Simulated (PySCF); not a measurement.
# One shape, several levels: InHCl (SMILES [Cl][InH])

Wanted: a comparison of 6 runs (U-r2SCAN/STO-6G, UPBE/STO-6G, USVWN5/STO-6G, UCCSDT/STO-6G, UCISD/STO-6G, FCI/STO-6G) of InHCl. 

Program for the calculation: PySCF 2.14.0.

9 further runs of the same task are left out: 9 set aside as unsound or not needed.

### 1 The molecule

InHCl has 3 atoms, charge 0, and is taken as a doublet. As SMILES, `[Cl][InH]`. The In2–H3 distance was set to 2.127 Å, away from the relaxed value.

Bond lengths: Cl1–In2 2.365 Å.

### 2 A single-point energy at U-r2SCAN/STO-6G (run 1)

Contents of input.xyz:

```xyz
3

Cl    -1.813801     0.706100    -0.923807
In     0.245499     0.851700     0.229693
H      1.229400    -1.003900     0.568100
```

Contents of calc.py:

```python
from pyscf import gto, dft

system = gto.Mole()
system.atom = 'input.xyz'
system.spin = 1
system.max_memory = 1860
system.basis = 'sto-6g'
system.verbose = 4
system.charge = 0
system.build()

myscf = dft.UKS(system)
myscf.xc = 'r2scan'
myscf.conv_tol = 1e-10
myscf.grids.level = 5
myscf.kernel()
if not myscf.converged:
    myscf = myscf.newton().run(myscf.mo_coeff, myscf.mo_occ)

etot = myscf.e_tot
print('E = %.10f Eh' % etot)
```

Command:

```
OMP_NUM_THREADS=1 python calc.py
```

The log of the run:

```text
PySCF version 2.14.0

[... 55 lines left out ...]
WARN: HOMO -0.450921699371164 >= LUMO -0.450921699371217
[... 42 lines left out ...]
converged SCF energy = -6174.13599275242  <S^2> = 0.75949669  2S+1 = 2.0094742
E = -6174.1359927524 Eh
```

Run time: 13 s. Hardware: 1 thread of Arm Neoverse V1, shared host; peak memory 0.27 GiB.

### 3 A single-point energy at UPBE/STO-6G (run 2)

Contents of run.py:

```python
from pyscf import gto, dft

system = gto.M(
    atom='''
Cl    -3.427587     1.334336    -1.745742
In     0.463926     1.609480     0.434057
H      2.323229    -1.897096     1.073553
''',
    spin=1,
    max_memory=1860,
    unit='bohr',
    verbose=3,
    basis='sto-6g',
)

ks = dft.UKS(system)
ks.xc = 'pbe'
ks.grids.level = 5
ks.conv_tol = 1e-10
ks.kernel()
if not ks.converged:
    ks = ks.newton().run(ks.mo_coeff, ks.mo_occ)

etot = ks.e_tot
print(f'total energy: {etot:.8f} hartree')
```

Command:

```
OMP_NUM_THREADS=1 python run.py
```

The log of the run:

```text
WARN: HOMO -0.450558172159177 >= LUMO -0.45055817215919

converged SCF energy = -6173.16975933241  <S^2> = 0.75435468  2S+1 = 2.00435
total energy: -6173.16975933 hartree
```

Wall time 8.7 s (1 thread of Arm Neoverse V1, shared host); peak memory 0.27 GiB.

Runs 3 to 5 aren't shown in full; the table further down has their settings and results.

### 4 A single-point energy at FCI/STO-6G (run 6)

Contents of run.py:

```python
from pyscf import gto, mcscf

molecule = gto.M(
    atom=[
    ('Cl', (-1.813801, 0.706100, -0.923807)),
    ('In', (0.245499, 0.851700, 0.229693)),
    ('H', (1.229400, -1.003900, 0.568100)),
],
    verbose=3,
    spin=1,
    basis='sto-6g',
    max_memory=1860,
)

mf = molecule.ROHF()
mf.conv_tol = 1e-10
mf.kernel()
if not mf.converged:
    mf = mf.newton().run(mf.mo_coeff, mf.mo_occ)

cas = mcscf.CASCI(mf, mf.mo_coeff.shape[-1] - 23, (molecule.nelec[0] - 23, molecule.nelec[1] - 23))  # full CI above the frozen core
cas.fix_spin_(ss=0.75)
cas.kernel()
etot = cas.e_tot
print('Final energy', etot)
```

Command:

```
OMP_NUM_THREADS=1 python run.py
```

The log of the run:

```text
converged SCF energy = -6171.21722609345
CASCI E = -6171.26199686109  E(CI) = -97.2662673506366  S^2 = 0.7500000
Final energy -6171.261996861086
```

Run time: 16 s. Hardware: 1 thread of Arm Neoverse V1, shared host; peak memory 0.2 GiB.

### 5 The series

| run | level | integration grid | frozen core orbitals | energy (Eh) | dipole moment (D) of the reference | HOMO energy (eV) | LUMO energy (eV) | wall time |
| --- | --- | --- | --- | --- | --- | --- | --- | --- |
| 1 | U-r2SCAN/STO-6G | 5 | – | -6174.135993 | 3.14 | -2.43 | -0.25 | 13 s |
| 2 | UPBE/STO-6G | 5 | – | -6173.169759 | 2.82 | -2.10 | -0.80 | 8.7 s |
| 3 | USVWN5/STO-6G | 5 | – | -6166.678350 | 2.72 | -2.08 | -0.98 | 5.4 s |
| 4 | UCCSDT/STO-6G | – | 23 | -6171.261979 | 3.96 | -5.78 | 4.32 | 4.8 s |
| 5 | UCISD/STO-6G | – | 23 | -6171.260114 | 3.96 | -5.78 | 4.32 | 2.5 s |
| 6 | FCI/STO-6G | – | 23 | -6171.261997 | 4.06 | – | – | 16 s |

### 6 What came out

| quantity | value |
| --- | --- |
| run 6: total energy | -6171.26200 Eh |
| run 6: dipole moment (Hartree–Fock density) | 4.06 D |
| run 6: correlation energy (23 core orbitals frozen) | -44.8 mEh |

What this shows: Against full CI in this basis: UCCSDT +0.0 mEh; UCISD +1.9 mEh. Over runs 1, 2, 3 the dipole moment (its size) runs from 2.72 D (USVWN5/STO-6G) to 3.14 D (U-r2SCAN/STO-6G). Totals of different functionals can't be ranked against each other. In runs 1, 2, 3, 4, 5, 6 the basis is minimal, so the values are rough. In runs 1, 2, 3, 4, 5, 6 relativity is left out where basis or elements ask for it. All runs together took 50 s, the longest 16 s.
